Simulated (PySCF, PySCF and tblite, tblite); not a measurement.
# C₉H₅F₃: telling isomers apart by computed NMR, part 2 of 4

PySCF and tblite. Atoms count from 0. The steps go on from the part before.

## (9) Boltzmann average, isomer B: properties at KT3/pcSseg-1 in chloroform

Job settings and geometry (Å):

```
{"job": {"study": "conf", "smiles": "C#C/C=C1\\C=CC(C(F)(F)F)=C1", "search": {"seed": 5119, "n_embed": 45, "ff_keep": 10, "window": 2.5, "nmax": 2, "temps": [250, 298.15, 350], "t_ref": 298.15, "order": 0.0005}, "level": {"nmr": {"xc": "KT3", "basis": "pcSseg-1", "solvent": "chloroform"}, "sp": {"xc": "B3LYP", "basis": "def2-SVP", "solvent": "chloroform"}}, "kind": "conf"}, "charge": 0, "multiplicity": 1}
C      4.153171    -0.270983     0.702971
C      3.010529    -0.650451     0.723789
C      1.690446    -1.108562     0.757010
C      0.633344    -0.386656     0.320855
C      0.644113     0.952722    -0.247576
C     -0.622610     1.294446    -0.548050
C     -1.493880     0.185612    -0.182786
C     -2.967976     0.208752    -0.373373
F     -3.319367     0.372874    -1.664455
F     -3.563903    -0.921316     0.039516
F     -3.559790     1.216910     0.297807
C     -0.754414    -0.819624     0.335535
H      5.148472     0.061801     0.684044
H      1.540923    -2.102596     1.161556
H      1.533460     1.535976    -0.386653
H     -0.975824     2.211015    -0.981054
H     -1.103693    -1.767892     0.696500
```

The program printed:

```text
conformer  sym    E(xTB)   E(DFT)   G(298.15 K)  weight  dipole/D
    1     Cs      0.000    0.000    0.000   1.0000    4.499

mean shielding (ppm) by class
class atoms           250 K   298.15 K      350 K
  0 C  0             83.546     83.546     83.546
  1 C  1            102.315    102.315    102.315
  2 C  2             64.362     64.362     64.362
  3 C  3             34.257     34.257     34.257
  4 C  4              68.76      68.76      68.76
  5 C  5             59.349     59.349     59.349
  6 C  6             53.419     53.419     53.419
  7 C  7             54.432     54.432     54.432
  8 F  8,9,10       241.939    241.939    241.939
  9 C  11            65.837     65.837     65.837
 10 H  12            27.165     27.165     27.165
 11 H  13            25.121     25.121     25.121
 12 H  14            25.041     25.041     25.041
 13 H  15            25.087     25.087     25.087
 14 H  16            25.311     25.311     25.311
```

The search (ETKDG and KDG, MMFF94s, GFN2-xTB) embedded 45 structures, kept 1 distinct ones after the force field and 1 after xTB; 1 was carried on (window 2.5 kcal/mol at the search's own energies). Energies: B3LYP/def2-SVP in chloroform with D3(BJ).

Conformer by conformer (298 K):

```csv
no.,group,mirror pair,ΔE xTB,ΔE DFT,ΔG,weight (%),μ (D),"A, B, C (GHz)"
1,Cs,no,0.00,0.00,0.00,100.0,4.50,"3.02, 0.42, 0.40"
```

Energies in kcal/mol. ΔG holds xTB vibrations and rotation, symmetry numbers and mirror pairs.

Shifts against references run at the same level (¹H TMS 31.75, ¹³C TMS 185.3 ppm of shielding), by class of atoms, at 298 K:

```csv
atoms,environment,average
C3,fully substituted alkene carbon,151.0
C6,fully substituted alkene carbon,131.9
C7,CF3 carbon,130.9
C5,alkene CH,126.0
C2,alkene CH,120.9
C11,alkene CH,119.5
C4,alkene CH,116.5
C0,terminal alkyne carbon,101.8
C1,alkyne carbon,83.0
H14,hydrogen on an alkene CH,6.70
H15,hydrogen on an alkene CH,6.66
H13,hydrogen on an alkene CH,6.62
H16,hydrogen on an alkene CH,6.43
H12,hydrogen on a terminal alkyne carbon,4.58
"F8, F9, F10",fluorine of a CF3 group,241.9 (σ)
```

Effective distances for nuclear Overhauser effects, ⟨r⁻⁶⟩^(−1/6) over all pairs of two classes (Å): H14···H15 2.67; H13···H16 2.71; H13···H14 3.95.

## (10) GFN2-xTB relaxation, isomer C, conformer 1

Job settings and geometry (Å):

```
{"job": {"xc": "GFN2-xTB", "basis": "xTB", "kind": "relax"}, "charge": 0, "multiplicity": 1}
C     -3.003100    -1.419600     1.502700
C     -2.026800    -0.946300     0.998800
C     -0.847300    -0.408800     0.431500
C      0.401700    -0.803700     0.649800
C      1.325500     0.000100    -0.122000
C      2.794000    -0.202300    -0.096500
F      3.303200    -0.030400     1.151800
F      3.152500    -1.447400    -0.487600
F      3.466300     0.661900    -0.901900
C      0.616900     0.902800    -0.834800
C     -0.782200     0.689800    -0.525300
C     -1.794000     1.396300    -1.035500
H     -3.894800    -1.828600     1.952800
H      0.713300    -1.611100     1.314700
H      1.008500     1.656300    -1.514600
H     -2.823500     1.196700    -0.751600
H     -1.617200     2.206400    -1.742300
```

The program printed:

```text
step      E/eV     max force
  0    -976.84627    2.288
  1    -976.85496    3.400
  2    -976.90773    1.471
  3    -976.91911    0.990
  4    -976.92730    0.198
  5    -976.92893    0.125
  6    -976.93273    0.203
  7    -976.93350    0.081
  8    -976.93402    0.053
  9    -976.93447    0.070
 10    -976.93471    0.047
 11    -976.93487    0.034
 12    -976.93487    0.034
 13    -976.93496    0.033
 14    -976.93520    0.086
 15    -976.93522    0.148
 16    -976.93540    0.046
 17    -976.93566    0.064
 18    -976.93607    0.151
 19    -976.93648    0.152
 20    -976.93683    0.085
 21    -976.93715    0.068
 22    -976.93756    0.151
 23    -976.93801    0.161
 24    -976.93838    0.089
 25    -976.93858    0.036
 26    -976.93871    0.060
 27    -976.93884    0.070
 28    -976.93900    0.047
 29    -976.93920    0.048
 30    -976.93942    0.063
 31    -976.93966    0.082
 32    -976.93989    0.064
 33    -976.94008    0.027
 34    -976.94020    0.029
 35    -976.94027    0.034
 36    -976.94033    0.023
 37    -976.94037    0.011
 38    -976.94039    0.008
 39    -976.94040    0.007
 40    -976.94041    0.008
 41    -976.94041    0.007
 42    -976.94042    0.007
 43    -976.94043    0.007
 44    -976.94043    0.006
 45    -976.94044    0.005
 46    -976.94044    0.008
 47    -976.94045    0.008
 48    -976.94045    0.004
 49    -976.94045    0.004
```

Gain 0.094 eV; displacement 0.06 Å root mean square.

## (11) Shieldings, isomer C, conformer 1: KT3/pcSseg-1 in chloroform

Job settings and geometry (Å):

```
{"job": {"xc": "KT3", "basis": "pcSseg-1", "solvent": "chloroform", "kind": "nmr", "pop": false}, "charge": 0, "multiplicity": 1}
C     -3.050195    -1.345731     1.447254
C     -2.016094    -0.932327     0.993501
C     -0.830275    -0.427464     0.446621
C      0.440965    -0.838455     0.678640
C      1.334692    -0.015692    -0.113489
C      2.812985    -0.190746    -0.103669
F      3.341575    -0.021250     1.123763
F      3.186180    -1.423220    -0.499050
F      3.444238     0.674662    -0.911713
C      0.627969     0.890114    -0.824766
C     -0.782177     0.689526    -0.517860
C     -1.823597     1.368447    -1.002447
H     -3.941501    -1.720770     1.853870
H      0.763593    -1.630448     1.327508
H      1.008927     1.631981    -1.499457
H     -2.830756     1.129825    -0.702200
H     -1.693527     2.173579    -1.706415
```

The program printed:

```text
coarse grid: 16136 points
cycle   1  E = -654.2181820989  dE =  2.025e+00  |g| = 1.161e+00  |ddm| = 4.691e+00
cycle   2  E = -653.7783514713  dE =  4.398e-01  |g| = 2.034e+00  |ddm| = 2.426e+00
cycle   3  E = -654.4373136299  dE = -6.590e-01  |g| = 2.250e-01  |ddm| = 1.679e+00
cycle   4  E = -654.4452792591  dE = -7.966e-03  |g| = 1.406e-01  |ddm| = 3.665e-01
cycle   5  E = -654.4502115392  dE = -4.932e-03  |g| = 5.180e-02  |ddm| = 1.708e-01
cycle   6  E = -654.4508933985  dE = -6.819e-04  |g| = 1.719e-02  |ddm| = 5.617e-02
cycle   7  E = -654.4509686532  dE = -7.525e-05  |g| = 5.924e-03  |ddm| = 1.960e-02
cycle   8  E = -654.4509772844  dE = -8.631e-06  |g| = 2.116e-03  |ddm| = 7.255e-03
final grid: 162544 points
cycle   9  E = -654.5655014307  dE = -3.073e-04  |g| = 3.795e-02  |ddm| = 2.333e-01
cycle  10  E = -654.5651098318  dE =  3.916e-04  |g| = 6.285e-02  |ddm| = 7.635e-02
cycle  11  E = -654.5656899890  dE = -5.802e-04  |g| = 7.187e-03  |ddm| = 4.975e-02
cycle  12  E = -654.5657027153  dE = -1.273e-05  |g| = 1.930e-03  |ddm| = 7.511e-03
cycle  13  E = -654.5657036198  dE = -9.046e-07  |g| = 4.183e-04  |ddm| = 1.805e-03
cycle  14  E = -654.5657036489  dE = -2.910e-08  |g| = 2.247e-04  |ddm| = 5.863e-04
cycle  15  E = -654.5657036612  dE = -1.231e-08  |g| = 7.157e-05  |ddm| = 2.459e-04
cycle  16  E = -654.5657036626  dE = -1.399e-09  |g| = 2.161e-05  |ddm| = 8.782e-05
cycle  17  E = -654.5657036627  dE = -1.007e-10  |g| = 1.004e-05  |ddm| = 2.980e-05
converged SCF energy = -654.5657036627

GIAO shielding tensors (ppm)
atom      isotropic    diamagn.    paramagn.     s11        s22        s33       span
  0 C      101.786     258.144    -156.358     40.043     65.487    199.828    159.785
  1 C      109.252     240.883    -131.631     18.267     22.355    287.133    268.866
  2 C       72.207     254.367    -182.161     -3.630     80.539    139.711    143.341
  3 C       52.758     245.040    -192.282    -39.023     57.217    140.080    179.103
  4 C       52.739     267.066    -214.327    -21.078     55.680    123.614    144.692
  5 C       54.828     242.243    -187.415     49.221     53.121     62.140     12.919
  6 F      235.405     474.117    -238.712    154.237    222.712    329.265    175.028
  7 F      235.536     474.134    -238.598    154.396    222.838    329.373    174.977
  8 F      254.188     473.170    -218.981    175.783    237.832    348.950    173.166
  9 C       65.009     245.371    -180.362    -12.122     60.648    146.501    158.623
 10 C       39.445     256.677    -217.232    -49.857     32.242    135.950    185.807
 11 C       53.419     252.079    -198.661    -32.368     26.759    165.865    198.232
 12 H       28.266      35.513      -7.247     24.072     24.812     35.915     11.843
 13 H       24.705      32.520      -7.815     22.782     22.840     28.492      5.710
 14 H       25.165      33.877      -8.712     22.899     24.551     28.046      5.147
 15 H       24.846      29.390      -4.545     22.695     23.037     28.805      6.110
 16 H       25.101      28.919      -3.818     23.061     23.890     28.353      5.292
```

Wall time 33 s (1 thread of Arm Neoverse V1, shared host).

This run: HOMO -5.66 eV, LUMO -3.42 eV; dipole 3.89 D.

## (12) Single-point energy, isomer C, conformer 1: B3LYP/def2-SVP in chloroform

The job, as its differences from that of step 11:

```diff
@@ -1,2 +1,2 @@
-{"job": {"xc": "KT3", "basis": "pcSseg-1", "solvent": "chloroform", "kind": "nmr", "pop": false}, "charge": 0, "multiplicity": 1}
+{"job": {"xc": "B3LYP", "basis": "def2-SVP", "solvent": "chloroform", "kind": "sp"}, "charge": 0, "multiplicity": 1}
 C     -3.050195    -1.345731     1.447254
```

The program printed:

```text
coarse grid: 16136 points
cycle   1  E = -644.6281174747  dE =  2.123e+00  |g| = 9.776e-01  |ddm| = 5.356e+00
cycle   2  E = -644.4390994669  dE =  1.890e-01  |g| = 1.473e+00  |ddm| = 2.180e+00
cycle   3  E = -644.8024905316  dE = -3.634e-01  |g| = 1.235e-01  |ddm| = 1.339e+00
cycle   4  E = -644.8051066194  dE = -2.616e-03  |g| = 7.193e-02  |ddm| = 2.072e-01
cycle   5  E = -644.8063484200  dE = -1.242e-03  |g| = 2.379e-02  |ddm| = 9.441e-02
cycle   6  E = -644.8064996756  dE = -1.513e-04  |g| = 4.772e-03  |ddm| = 2.984e-02
cycle   7  E = -644.8065048847  dE = -5.209e-06  |g| = 2.080e-03  |ddm| = 6.358e-03
final grid: 162544 points
cycle   8  E = -644.9134989582  dE = -4.731e-05  |g| = 6.651e-03  |ddm| = 4.579e-02
cycle   9  E = -644.9134895078  dE =  9.450e-06  |g| = 9.557e-03  |ddm| = 1.499e-02
cycle  10  E = -644.9135080042  dE = -1.850e-05  |g| = 1.355e-03  |ddm| = 8.978e-03
cycle  11  E = -644.9135084823  dE = -4.781e-07  |g| = 3.767e-04  |ddm| = 1.755e-03
cycle  12  E = -644.9135085111  dE = -2.878e-08  |g| = 1.533e-04  |ddm| = 4.424e-04
cycle  13  E = -644.9135085162  dE = -5.114e-09  |g| = 5.622e-05  |ddm| = 1.792e-04
cycle  14  E = -644.9135085169  dE = -7.665e-10  |g| = 1.039e-05  |ddm| = 6.443e-05
converged SCF energy = -644.9135085169
```

It took 16 s on 1 thread of Arm Neoverse V1, shared host.

This run: HOMO -6.32 eV, LUMO -2.69 eV; dipole 3.85 D.

## (13) The ensemble, isomer C: properties at KT3/pcSseg-1 in chloroform

Job settings and geometry (Å):

```
{"job": {"study": "conf", "smiles": "C#CC1=CC(C(F)(F)F)=CC1=C", "search": {"seed": 5119, "n_embed": 45, "ff_keep": 10, "window": 2.5, "nmax": 2, "temps": [250, 298.15, 350], "t_ref": 298.15, "order": 0.0005}, "level": {"nmr": {"xc": "KT3", "basis": "pcSseg-1", "solvent": "chloroform"}, "sp": {"xc": "B3LYP", "basis": "def2-SVP", "solvent": "chloroform"}}, "kind": "conf"}, "charge": 0, "multiplicity": 1}
C     -3.050195    -1.345731     1.447254
C     -2.016094    -0.932327     0.993501
C     -0.830275    -0.427464     0.446621
C      0.440965    -0.838455     0.678640
C      1.334692    -0.015692    -0.113489
C      2.812985    -0.190746    -0.103669
F      3.341575    -0.021250     1.123763
F      3.186180    -1.423220    -0.499050
F      3.444238     0.674662    -0.911713
C      0.627969     0.890114    -0.824766
C     -0.782177     0.689526    -0.517860
C     -1.823597     1.368447    -1.002447
H     -3.941501    -1.720770     1.853870
H      0.763593    -1.630448     1.327508
H      1.008927     1.631981    -1.499457
H     -2.830756     1.129825    -0.702200
H     -1.693527     2.173579    -1.706415
```

The program printed:

```text
conformer  sym    E(xTB)   E(DFT)   G(298.15 K)  weight  dipole/D
    1     Cs      0.000    0.000    0.000   1.0000    3.846

mean shielding (ppm) by class
class atoms           250 K   298.15 K      350 K
  0 C  0            101.786    101.786    101.786
  1 C  1            109.252    109.252    109.252
  2 C  2             72.207     72.207     72.207
  3 C  3             52.758     52.758     52.758
  4 C  4             52.739     52.739     52.739
  5 C  5             54.828     54.828     54.828
  6 F  6,7,8         241.71     241.71     241.71
  7 C  9             65.009     65.009     65.009
  8 C  10            39.445     39.445     39.445
  9 C  11            53.419     53.419     53.419
 10 H  12            28.266     28.266     28.266
 11 H  13            24.705     24.705     24.705
 12 H  14            25.165     25.165     25.165
 13 H  15            24.846     24.846     24.846
 14 H  16            25.101     25.101     25.101
```

Hardware: 1 thread of Arm Neoverse V1, shared host.

The search (ETKDG and KDG, MMFF94s, GFN2-xTB) embedded 45 structures, kept 1 distinct ones after the force field and 1 after xTB; 1 was carried on (window 2.5 kcal/mol at the search's own energies). Energies: B3LYP/def2-SVP in chloroform with D3(BJ).

The conformers at 298 K:

```csv
no.,group,mirror pair,ΔE xTB,ΔE DFT,ΔG,weight (%),μ (D),"A, B, C (GHz)"
1,Cs,no,0.00,0.00,0.00,100.0,3.85,"2.00, 0.54, 0.46"
```

Energies in kcal/mol. ΔG holds xTB vibrations and rotation, symmetry numbers and mirror pairs.

Shifts against references run at the same level (¹H TMS 31.75, ¹³C TMS 185.3 ppm of shielding), by class of atoms, at 298 K:

```csv
atoms,environment,average
C10,fully substituted alkene carbon,145.9
C4,fully substituted alkene carbon,132.6
C3,alkene CH,132.5
C11,terminal =CH2 carbon,131.9
C5,CF3 carbon,130.5
C9,alkene CH,120.3
C2,fully substituted alkene carbon,113.1
C0,terminal alkyne carbon,83.5
C1,alkyne carbon,76.0
H13,hydrogen on an alkene CH,7.04
H15,hydrogen on a terminal =CH2 carbon,6.90
H16,hydrogen on a terminal =CH2 carbon,6.64
H14,hydrogen on an alkene CH,6.58
H12,hydrogen on a terminal alkyne carbon,3.48
"F6, F7, F8",fluorine of a CF3 group,241.7 (σ)
```

Effective distances for nuclear Overhauser effects, ⟨r⁻⁶⟩^(−1/6) over all pairs of two classes (Å): H15···H16 1.84; H14···H16 2.76; H14···H15 3.95; H12···H15 3.99.

## (14) GFN2-xTB relaxation, isomer D, conformer 1

Job settings and geometry (Å):

```
{"job": {"xc": "GFN2-xTB", "basis": "xTB", "kind": "relax"}, "charge": 0, "multiplicity": 1}
C     -1.182800     3.069900     0.808600
C     -0.650200     2.048600     0.508600
C     -0.000300     0.826200     0.179100
C      1.309000     0.690400    -0.039500
C      1.521300    -0.713100    -0.348000
C      2.692400    -1.280800    -0.635200
C      0.241800    -1.380100    -0.331500
C     -0.674900    -0.448200    -0.003100
C     -2.140600    -0.640000     0.149500
F     -2.580300    -0.325800     1.402100
F     -2.525800    -1.926800    -0.076800
F     -2.861600     0.122200    -0.719000
H     -1.685300     3.984700     1.078000
H      2.075000     1.443300     0.026900
H      2.770900    -2.328300    -0.865200
H      3.615300    -0.704000    -0.620600
H      0.069200    -2.426300    -0.523700
```

The program printed:

```text
step      E/eV     max force
  0    -976.80512    2.169
  1    -976.77215    5.176
  2    -976.88836    0.723
  3    -976.89546    0.632
  4    -976.90021    0.144
  5    -976.90327    0.134
  6    -976.90550    0.169
  7    -976.90669    0.100
  8    -976.90756    0.078
  9    -976.90811    0.073
 10    -976.90844    0.050
 11    -976.90863    0.038
 12    -976.90863    0.038
 13    -976.90870    0.029
 14    -976.90884    0.028
 15    -976.90891    0.030
 16    -976.90925    0.045
 17    -976.90945    0.159
 18    -976.90975    0.075
 19    -976.91003    0.070
 20    -976.91046    0.046
 21    -976.91071    0.047
 22    -976.91118    0.056
 23    -976.91148    0.043
 24    -976.91174    0.037
 25    -976.91190    0.032
 26    -976.91200    0.023
 27    -976.91207    0.019
 28    -976.91217    0.025
 29    -976.91226    0.029
 30    -976.91234    0.028
 31    -976.91242    0.024
 32    -976.91252    0.026
 33    -976.91262    0.025
 34    -976.91272    0.021
 35    -976.91279    0.021
 36    -976.91283    0.019
 37    -976.91286    0.016
 38    -976.91290    0.013
 39    -976.91293    0.012
 40    -976.91295    0.013
 41    -976.91298    0.011
 42    -976.91300    0.011
 43    -976.91301    0.012
 44    -976.91302    0.010
 45    -976.91304    0.009
 46    -976.91305    0.009
 47    -976.91306    0.007
 48    -976.91307    0.009
 49    -976.91308    0.010
 50    -976.91309    0.009
 51    -976.91310    0.005
 52    -976.91310    0.003
```

Relaxing gained 0.108 eV and moved the atoms by 0.06 Å on average (rms).

## (15) Shieldings, isomer D, conformer 1: KT3/pcSseg-1 in chloroform

Job settings and geometry (Å):

```
{"job": {"xc": "KT3", "basis": "pcSseg-1", "solvent": "chloroform", "kind": "nmr", "pop": false}, "charge": 0, "multiplicity": 1}
C     -1.278998     3.038929     0.815144
C     -0.662097     2.049742     0.522919
C      0.014126     0.870169     0.181921
C      1.338251     0.679462    -0.034716
C      1.557689    -0.719888    -0.360963
C      2.720522    -1.317716    -0.642588
C      0.243332    -1.362095    -0.322517
C     -0.665050    -0.422877    -0.002659
C     -2.133660    -0.601430     0.155173
F     -2.565450    -0.283004     1.389881
F     -2.519722    -1.870035    -0.063227
F     -2.844054     0.161095    -0.696980
H     -1.806553     3.909103     1.069408
H      2.111864     1.420495     0.019774
H      2.771381    -2.368612    -0.872542
H      3.647518    -0.769387    -0.649533
H      0.063904    -2.401921    -0.518404
```

The program printed:

```text
coarse grid: 16136 points
cycle   1  E = -654.2134437719  dE =  2.028e+00  |g| = 1.164e+00  |ddm| = 4.834e+00
cycle   2  E = -653.7633404700  dE =  4.501e-01  |g| = 2.050e+00  |ddm| = 2.427e+00
cycle   3  E = -654.4302744080  dE = -6.669e-01  |g| = 2.489e-01  |ddm| = 1.674e+00
cycle   4  E = -654.4398708184  dE = -9.596e-03  |g| = 1.623e-01  |ddm| = 4.108e-01
cycle   5  E = -654.4464617135  dE = -6.591e-03  |g| = 5.825e-02  |ddm| = 1.873e-01
cycle   6  E = -654.4472062197  dE = -7.445e-04  |g| = 2.239e-02  |ddm| = 5.723e-02
cycle   7  E = -654.4473357200  dE = -1.295e-04  |g| = 5.305e-03  |ddm| = 2.308e-02
cycle   8  E = -654.4473419914  dE = -6.271e-06  |g| = 2.089e-03  |ddm| = 6.465e-03
final grid: 162544 points
cycle   9  E = -654.5631429833  dE = -3.106e-04  |g| = 3.819e-02  |ddm| = 2.384e-01
cycle  10  E = -654.5626924441  dE =  4.505e-04  |g| = 6.462e-02  |ddm| = 8.063e-02
cycle  11  E = -654.5633246630  dE = -6.322e-04  |g| = 9.211e-03  |ddm| = 5.631e-02
cycle  12  E = -654.5633498266  dE = -2.516e-05  |g| = 1.825e-03  |ddm| = 1.074e-02
cycle  13  E = -654.5633506331  dE = -8.065e-07  |g| = 5.695e-04  |ddm| = 2.030e-03
cycle  14  E = -654.5633506745  dE = -4.147e-08  |g| = 4.040e-04  |ddm| = 8.332e-04
cycle  15  E = -654.5633507186  dE = -4.408e-08  |g| = 5.656e-05  |ddm| = 3.933e-04
cycle  16  E = -654.5633507194  dE = -7.713e-10  |g| = 1.786e-05  |ddm| = 7.073e-05
converged SCF energy = -654.5633507194

GIAO shielding tensors (ppm)
atom      isotropic    diamagn.    paramagn.     s11        s22        s33       span
  0 C       96.356     257.906    -161.550     43.452     57.121    188.496    145.044
  1 C      108.479     240.860    -132.381     19.090     21.826    284.520    265.430
  2 C       66.760     251.751    -184.992    -11.390     73.917    137.753    149.142
  3 C       58.006     245.345    -187.339    -33.662     67.201    140.478    174.141
  4 C       40.194     260.078    -219.884    -50.176     31.196    139.562    189.738
  5 C       52.350     248.337    -195.987    -31.847     27.948    160.951    192.799
  6 C       63.316     246.024    -182.708    -18.621     62.205    146.364    164.985
  7 C       53.422     263.936    -210.514    -24.991     67.688    117.568    142.558
  8 C       54.963     240.485    -185.522     48.393     53.882     62.614     14.222
  9 F      235.860     473.510    -237.651    156.432    227.858    323.288    166.856
 10 F      248.911     473.368    -224.457    171.497    224.955    350.280    178.783
 11 F      235.938     473.493    -237.556    156.530    227.952    323.331    166.802
 12 H       27.996      35.384      -7.388     23.957     24.858     35.172     11.215
 13 H       25.023      33.416      -8.393     23.339     23.488     28.242      4.903
 14 H       25.156      28.858      -3.702     22.641     23.990     28.836      6.195
 15 H       25.170      28.644      -3.474     22.739     23.961     28.812      6.073
 16 H       25.056      34.149      -9.093     22.898     23.871     28.400      5.502
```

Run time: 32 s. Hardware: 1 thread of Arm Neoverse V1, shared host.

In short: HOMO -5.80 eV, LUMO -3.38 eV; dipole 4.47 D.

(Continued in part 3 of 4.)
